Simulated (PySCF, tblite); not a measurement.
**C4H11AsBN: geometry, infrared bands and NMR shifts**

Wanted: the infrared bands and NMR shifts of C4H11AsBN (`[AsH2]BN1CCCC1`), by calculation.

Programs: tblite 0.8.0 and PySCF 2.14.0, with density-fitted response routines of our own. Each step states its level of theory. These are calculated values for one molecule in the gas phase, unless marked as measured. Atoms are numbered from 0 throughout.

### 1 The starting structure

18 atoms, charge 0, multiplicity 1; geometry from: force field or distance geometry start.

Bonds of the start (Å): As0–B1 2.06, B1–N2 1.53, N2–C3 1.48, C3–C4 1.53, C4–C5 1.51, C5–C6 1.53, C6–N2 1.47, As0–H7 1.57, As0–H8 1.57, B1–H9 1.17, C3–H10 1.10, C3–H11 1.11, C4–H12 1.11, C4–H13 1.12, C5–H14 1.12, C5–H15 1.12, C6–H16 1.12, C6–H17 1.11.

### 2 Optimising the geometry with GFN2-xTB

Job settings and geometry (Å):

```
{"job": {"kind": "relax", "xc": "GFN2-xTB", "basis": "xTB"}, "charge": 0, "multiplicity": 1}
As     3.576500    -0.110800     0.312200
B      1.740900     0.679300    -0.166800
N      0.490600    -0.185500     0.008300
C     -0.251600    -0.318800    -1.262100
C     -1.699800    -0.606900    -0.870900
C     -1.848100    -0.121200     0.554200
C     -0.471300     0.419000     0.936500
H      3.660800     0.752400     1.623200
H      2.929600    -1.332900     1.048600
H      1.667000     1.789500    -0.537200
H     -0.217500     0.604700    -1.867800
H      0.165900    -1.171000    -1.844300
H     -1.910600    -1.695300    -0.925400
H     -2.391200    -0.066400    -1.559500
H     -2.620000     0.682900     0.638800
H     -2.123900    -0.967900     1.232400
H     -0.214800     0.131300     1.986300
H     -0.491400     1.524000     0.861800
```

Started as:

```
$ OMP_NUM_THREADS=1 python probes_run.py task.json out
```

The driver reads the jobs from task.json and runs them one after another.

What it wrote:

```text
step      E/eV     max force
  0    -562.56419    1.555
  1    -562.69729    0.749
  2    -562.75184    0.465
  3    -562.77944    0.371
  4    -562.79456    0.329
  5    -562.80621    0.307
  6    -562.81717    0.238
  7    -562.82319    0.201
  8    -562.82634    0.175
  9    -562.82870    0.147
 10    -562.83143    0.172
 11    -562.83381    0.149
 12    -562.83579    0.126
 13    -562.83764    0.104
 14    -562.83980    0.158
 15    -562.84255    0.202
 16    -562.84575    0.180
 17    -562.84934    0.196
 18    -562.85400    0.192
 19    -562.86010    0.228
 20    -562.86717    0.259
 21    -562.87506    0.236
 22    -562.88418    0.263
 23    -562.89495    0.319
 24    -562.90871    0.394
 25    -562.92842    0.459
 26    -562.95470    0.639
 27    -562.96022    1.270
 28    -563.00285    1.257
 29    -563.06387    0.836
 30    -563.14733    0.550
 31    -563.25887    0.595
 32    -563.33676    0.658
 33    -563.38632    0.577
 34    -563.46041    0.668
 35    -563.49737    0.854
 36    -563.53109    0.608
 37    -563.59488    0.457
 38    -563.61483    0.430
 39    -563.64788    0.437
 40    -563.66791    0.408
 41    -563.69742    0.373
 42    -563.72795    0.353
 43    -563.75918    0.407
 44    -563.78705    0.660
 45    -563.81196    0.341
 46    -563.84074    0.370
 47    -563.86750    0.483
 48    -563.88797    0.330
 49    -563.90014    0.254
 50    -563.90790    0.193
 51    -563.91577    0.198
 52    -563.92237    0.167
 53    -563.92916    0.152
 54    -563.93559    0.191
 55    -563.94171    0.150
 56    -563.94646    0.169
 57    -563.95017    0.127
 58    -563.95368    0.133
 59    -563.95740    0.153
 60    -563.96117    0.138
 61    -563.96503    0.120
 62    -563.96936    0.137
 63    -563.97500    0.205
 64    -563.98172    0.254
 65    -563.98864    0.215
 66    -563.99398    0.146
 67    -563.99827    0.171
 68    -564.00178    0.183
 69    -564.00614    0.138
 70    -564.01006    0.136
 71    -564.01258    0.106
 72    -564.01488    0.102
 73    -564.01633    0.071
 74    -564.01736    0.069
 75    -564.01820    0.075
 76    -564.01897    0.065
 77    -564.01977    0.068
 78    -564.02050    0.055
 79    -564.02100    0.053
 80    -564.02150    0.057
 81    -564.02195    0.056
 82    -564.02245    0.052
 83    -564.02315    0.057
 84    -564.02418    0.076
 85    -564.02551    0.090
 86    -564.02704    0.112
 87    -564.02884    0.145
 88    -564.03136    0.162
 89    -564.03374    0.230
 90    -564.03646    0.124
 91    -564.03877    0.080
 92    -564.04018    0.074
 93    -564.04066    0.077
 94    -564.04189    0.072
 95    -564.04287    0.072
 96    -564.04371    0.068
 97    -564.04447    0.071
 98    -564.04528    0.064
 99    -564.04616    0.052
100    -564.04642    0.051
101    -564.04679    0.048
102    -564.04714    0.038
103    -564.04755    0.045
104    -564.04799    0.046
105    -564.04835    0.047
106    -564.04864    0.046
107    -564.04897    0.041
108    -564.04949    0.060
109    -564.05032    0.085
110    -564.05138    0.100
111    -564.05207    0.090
112    -564.05315    0.065
113    -564.05384    0.068
114    -564.05490    0.071
115    -564.05661    0.101
116    -564.05843    0.116
117    -564.06010    0.118
118    -564.06085    0.183
119    -564.06223    0.068
120    -564.06304    0.050
121    -564.06403    0.038
122    -564.06459    0.036
123    -564.06492    0.035
124    -564.06513    0.028
125    -564.06534    0.032
126    -564.06552    0.026
127    -564.06565    0.022
128    -564.06575    0.024
129    -564.06587    0.028
130    -564.06606    0.033
131    -564.06635    0.034
132    -564.06672    0.034
133    -564.06716    0.042
134    -564.06763    0.057
135    -564.06806    0.055
136    -564.06844    0.041
137    -564.06878    0.028
138    -564.06898    0.037
139    -564.06910    0.026
140    -564.06919    0.023
141    -564.06929    0.021
142    -564.06936    0.018
143    -564.06946    0.023
144    -564.06960    0.032
145    -564.06984    0.042
146    -564.07023    0.055
147    -564.07090    0.072
148    -564.07204    0.094
149    -564.07375    0.119
150    -564.07621    0.120
151    -564.07916    0.159
152    -564.08133    0.097
153    -564.08336    0.125
154    -564.06693    0.483
155    -564.08581    0.083
156    -564.08640    0.109
157    -564.08801    0.094
158    -564.08971    0.090
159    -564.09050    0.076
160    -564.09185    0.066
161    -564.09242    0.060
162    -564.09306    0.051
163    -564.09351    0.074
164    -564.09389    0.071
165    -564.09444    0.063
166    -564.09494    0.052
167    -564.09530    0.042
168    -564.09555    0.040
169    -564.09571    0.028
170    -564.09581    0.024
171    -564.09592    0.016
172    -564.09598    0.018
173    -564.09602    0.012
174    -564.09604    0.011
175    -564.09607    0.010
```

Along the way: (not every step is listed)

| step | energy from step 0 (eV) | largest force (eV/Å) |
| --- | --- | --- |
| 0 | 0.0000 | 1.5548 |
| 1 | -0.1331 | 0.7486 |
| 2 | -0.1876 | 0.4648 |
| 3 | -0.2152 | 0.3714 |
| 4 | -0.2304 | 0.3294 |
| 5 | -0.2420 | 0.3075 |
| 6 | -0.2530 | 0.2377 |
| 7 | -0.2590 | 0.2011 |
| 8 | -0.2621 | 0.1746 |
| 24 | -0.3445 | 0.3937 |
| 40 | -1.1037 | 0.4083 |
| 56 | -1.3823 | 0.1689 |
| 72 | -1.4507 | 0.1022 |
| 88 | -1.4672 | 0.1616 |
| 104 | -1.4838 | 0.0460 |
| 120 | -1.4988 | 0.0496 |
| 136 | -1.5042 | 0.0414 |
| 152 | -1.5171 | 0.0973 |
| 168 | -1.5314 | 0.0395 |
| 170 | -1.5316 | 0.0241 |
| 171 | -1.5317 | 0.0158 |
| 172 | -1.5318 | 0.0181 |
| 173 | -1.5318 | 0.0120 |
| 174 | -1.5318 | 0.0106 |
| 175 | -1.5319 | 0.0099 |

Distances of close pairs at the start and the end, largest changes first:

| bond | before (Å) | after (Å) | change (Å) |
| --- | --- | --- | --- |
| B1–N2 | 1.530 | 1.377 | -0.153 |
| As0–H7 | 1.572 | 1.502 | -0.070 |
| As0–H8 | 1.567 | 1.509 | -0.058 |
| As0–B1 | 2.055 | 2.024 | -0.031 |
| C5–H14 | 1.118 | 1.088 | -0.030 |
| C5–H15 | 1.119 | 1.091 | -0.028 |
| C6–H16 | 1.118 | 1.091 | -0.027 |
| C4–H13 | 1.116 | 1.091 | -0.024 |

The end geometry stands in the next job.

### 3 Infrared spectrum with GFN2-xTB

Job settings and geometry (Å):

```
{"job": {"kind": "ir", "xc": "GFN2-xTB", "basis": "xTB"}, "charge": 0, "multiplicity": 1}
As     3.196029     0.084986    -0.580421
B      1.620021     0.817864     0.456644
N      0.339787     0.396759     0.174516
C     -0.004620    -0.614333    -0.816647
C     -1.528195    -0.594986    -0.920949
C     -1.942313    -0.162570     0.482734
C     -0.876063     0.876050     0.819527
H      4.163708     0.217225     0.561113
H      2.935219    -1.344109    -0.172461
H      1.744217     1.649555     1.281409
H      0.485244    -0.397755    -1.773079
H      0.347039    -1.598840    -0.476729
H     -1.937010    -1.561682    -1.207964
H     -1.848573     0.150079    -1.650796
H     -2.949169     0.247256     0.524485
H     -1.876884    -1.007376     1.169937
H     -0.721782     0.995086     1.893215
H     -1.155416     1.853109     0.403816
```

What it wrote:

```text
mode    cm-1     km/mol
  1      52.7      0.54
  2      91.8      0.19
  3     128.9      0.10
  4     155.2      0.08
  5     240.4      0.07
  6     268.0      0.59
  7     341.8      5.05
  8     531.8     12.17
  9     578.5      1.87
 10     586.8     34.76
 11     627.0      7.91
 12     714.6     20.93
 13     763.1     38.59
 14     825.9      1.19
 15     876.1      1.19
 16     894.0      4.58
 17     940.5      0.34
 18     988.9      2.29
 19    1005.9     13.59
 20    1016.7    205.12
 21    1040.1     28.83
 22    1091.6      0.84
 23    1111.7      2.69
 24    1140.9     15.18
 25    1160.7      1.17
 26    1182.8     28.51
 27    1216.8      3.75
 28    1223.3     22.41
 29    1288.8      0.56
 30    1310.7      0.12
 31    1314.1      0.17
 32    1319.1      2.73
 33    1449.6    160.56
 34    1476.9      3.37
 35    1480.8      1.43
 36    1487.3      0.31
 37    1498.6      0.26
 38    1849.2    775.79
 39    1901.6    804.41
 40    2556.5    191.20
 41    2866.5     39.17
 42    2892.1     52.24
 43    2914.4     44.15
 44    2979.9     31.73
 45    2984.3      2.42
 46    2997.0     85.07
 47    3020.4     34.63
 48    3024.4     54.43
```

The strongest bands and the atoms that carry them (share of the mass-weighted mode):

| cm⁻¹ | km/mol | atoms |
| --- | --- | --- |
| 1017 | 205.1 | H8 49 %, H7 48 % |
| 1450 | 160.6 | N2 52 %, B1 34 % |
| 1849 | 775.8 | H8 99 % |
| 1902 | 804.4 | H7 99 % |
| 2556 | 191.2 | H9 92 % |
| 2892 | 52.2 | H17 90 % |
| 2997 | 85.1 | H15 51 %, H13 38 % |
| 3024 | 54.4 | H14 64 %, H12 25 % |

### 4 Shielding tensors: PBE0/pcSseg-1

The job, as its differences from that of step 3:

```diff
@@ -1,2 +1,2 @@
-{"job": {"kind": "ir", "xc": "GFN2-xTB", "basis": "xTB"}, "charge": 0, "multiplicity": 1}
+{"job": {"kind": "nmr", "xc": "PBE0", "basis": "pcSseg-1"}, "charge": 0, "multiplicity": 1}
 As     3.196029     0.084986    -0.580421
```

Level: GIAO PBE0/pcSseg-1 NMR shielding, non-relativistic, gas phase.

What it wrote:

```text
coarse grid: 65544 points
cycle   1  E = -2473.6818715336  dE = -4.822e-02  |g| = 7.254e-01  |ddm| = 3.756e+00
cycle   2  E = -2473.6885417402  dE = -6.670e-03  |g| = 5.306e-01  |ddm| = 6.824e-01
cycle   3  E = -2473.7200722141  dE = -3.153e-02  |g| = 1.276e-01  |ddm| = 4.572e-01
cycle   4  E = -2473.7230737621  dE = -3.002e-03  |g| = 4.793e-02  |ddm| = 1.493e-01
cycle   5  E = -2473.7235458574  dE = -4.721e-04  |g| = 1.037e-02  |ddm| = 3.819e-02
cycle   6  E = -2473.7235716927  dE = -2.584e-05  |g| = 1.151e-03  |ddm| = 1.106e-02
cycle   7  E = -2473.7235720792  dE = -3.864e-07  |g| = 3.996e-04  |ddm| = 1.839e-03
final grid: 139200 points
cycle   8  E = -2473.7236099703  dE = -7.132e-08  |g| = 3.691e-04  |ddm| = 1.915e-03
cycle   9  E = -2473.7236099640  dE =  6.276e-09  |g| = 4.178e-04  |ddm| = 8.098e-04
cycle  10  E = -2473.7236100080  dE = -4.394e-08  |g| = 6.714e-05  |ddm| = 3.995e-04
cycle  11  E = -2473.7236100089  dE = -9.136e-10  |g| = 1.289e-05  |ddm| = 6.059e-05
converged SCF energy = -2473.7236100089

GIAO shielding tensors (ppm)
atom      isotropic    diamagn.    paramagn.     s11        s22        s33       span
  0 As    1904.238    2878.444    -974.206   1796.081   1920.329   1996.304    200.223
  1 B       55.389     194.346    -138.958      7.307     45.335    113.525    106.218
  2 N      104.197     324.530    -220.332    -23.933    158.396    178.128    202.061
  3 C      132.784     246.267    -113.482    101.418    134.046    162.888     61.470
  4 C      156.265     249.475     -93.210    132.942    166.416    169.436     36.494
  5 C      155.926     249.944     -94.019    133.708    166.003    168.065     34.357
  6 C      129.269     243.083    -113.814     91.150    130.734    165.923     74.773
  7 H       29.473      29.345       0.128     22.250     23.713     42.455     20.205
  8 H       29.602      30.411      -0.809     21.778     26.363     40.663     18.885
  9 H       25.480      30.980      -5.500     23.336     23.894     29.211      5.875
 10 H       28.244      31.064      -2.820     22.497     30.076     32.160      9.663
 11 H       28.283      31.765      -3.482     22.758     29.123     32.969     10.210
 12 H       29.710      29.624       0.087     25.285     27.030     36.817     11.531
 13 H       29.772      30.469      -0.697     24.987     27.877     36.452     11.465
 14 H       29.840      29.095       0.745     25.452     26.761     37.306     11.854
 15 H       29.828      30.649      -0.822     25.689     27.426     36.369     10.680
 16 H       27.882      29.655      -1.773     23.201     27.449     32.995      9.794
 17 H       28.018      29.564      -1.546     22.703     27.051     34.299     11.596
```

Wall time 1.9 min (1 thread of Intel Xeon at 2.50GHz, shared host); peak memory 1 GiB.

The references, computed at this level on geometries of the same kind, shield at (ppm): ¹H TMS 31.72, ¹³C TMS 186.9, ¹⁵N NH3 267.7, ¹¹B BF3·OEt2 100.1, ⁷⁵As AsH3 1989. Their shielding less the atom's gives the shift. The references are single molecules in the gas phase, so shifts against H2O, NH3, PH3, H3PO4 or CFCl3 are not on the usual liquid scales and can be off by tens of ppm. Shifts against hydride references such as AlH4− lie on their own scale. Atoms listed in one row are averaged.

| atoms | environment | σ (ppm) | δ (ppm) |
| --- | --- | --- | --- |
| C3, C6 | sp3 CH2 bonded to N | 131.0 | 55.9 |
| C4, C5 | sp3 CH2 in a ring | 156.1 | 30.8 |
| H9 | hydrogen on a boron bonded to As, N | 25.48 | 6.24 |
| H10, H11, H16, H17 | hydrogen on an sp3 CH2 bonded to N | 28.11 | 3.61 |
| H7, H8 | hydrogen on an arsenic bonded to B | 29.54 | 2.18 |
| H12, H13, H14, H15 | hydrogen on an sp3 CH2 in a ring | 29.79 | 1.93 |
| As0 | arsenic bonded to B, 2 H | 1904 | 84 |
| B1 | boron bonded to As, N, H | 55.4 | 44.7 |
| N2 | nitrogen bonded to 2 C, B, in a 5-membered ring | 104.2 | 163.5 |

Charges from the same density, by scheme (e):

| atoms | Mulliken | IAO | Hirshfeld | ESP fit |
| --- | --- | --- | --- | --- |
| As0 | -0.31 | 0.06 | 0.02 | -0.27 |
| B1 | 0.27 | -0.10 | 0.05 | 0.16 |
| N2 | -0.66 | -0.20 | -0.10 | -0.13 |
| C3, C6 | 0.04 | -0.15 | -0.02 | -0.01 |
| C4, C5 | -0.25 | -0.26 | -0.07 | -0.10 |

Mayer bond orders: As0–B1 0.98, B1–N2 1.35, N2–C3 0.91, C3–C4 1.03, C4–C5 1.04, C5–C6 1.03, C6–N2 0.90.

Ring of atoms N2, C3, C4, C5, C6: NICS(0) -5.5, NICS(1) -3.1, NICS(1)zz -3.9 ppm (means of both faces).

### 5 Outcome

```
                                                               quantity                       value
                              strongest single infrared mode (GFN2-xTB)       1902 cm⁻¹, 804 km/mol
                                           zero-point energy (GFN2-xTB)               90.6 kcal/mol
¹³C shifts against TMS (PBE0/pcSseg-1, means over atoms taken as alike)              55.9, 30.8 ppm
 ¹H shifts against TMS (PBE0/pcSseg-1, means over atoms taken as alike)  6.24, 3.61, 2.18, 1.93 ppm
                               ⁷⁵As shifts against AsH3 (PBE0/pcSseg-1)                      84 ppm
                            ¹¹B shifts against BF3·OEt2 (PBE0/pcSseg-1)                    44.7 ppm
                                 ¹⁵N shifts against NH3 (PBE0/pcSseg-1)                   163.5 ppm
```

What this shows: Relaxing lowered the energy by 1.532 eV in 175 steps; the close pair that moved most is B1–N2, from 1.530 to 1.377 Å. All 48 modes are real, so the xTB geometry is a minimum. The strongest single mode, at 1902 cm⁻¹, moves mainly H7. Unscaled tight-binding wavenumbers are off by several per cent, some by more. Its intensities can rank the bands wrongly. The most deshielded carbon is C3, C6 (mean) (sp3 CH2 bonded to N), at 55.9 ppm: deshielded by the electronegative neighbour. Spin-orbit coupling is left out, which matters for shieldings and couplings at and beside the heavy atoms.
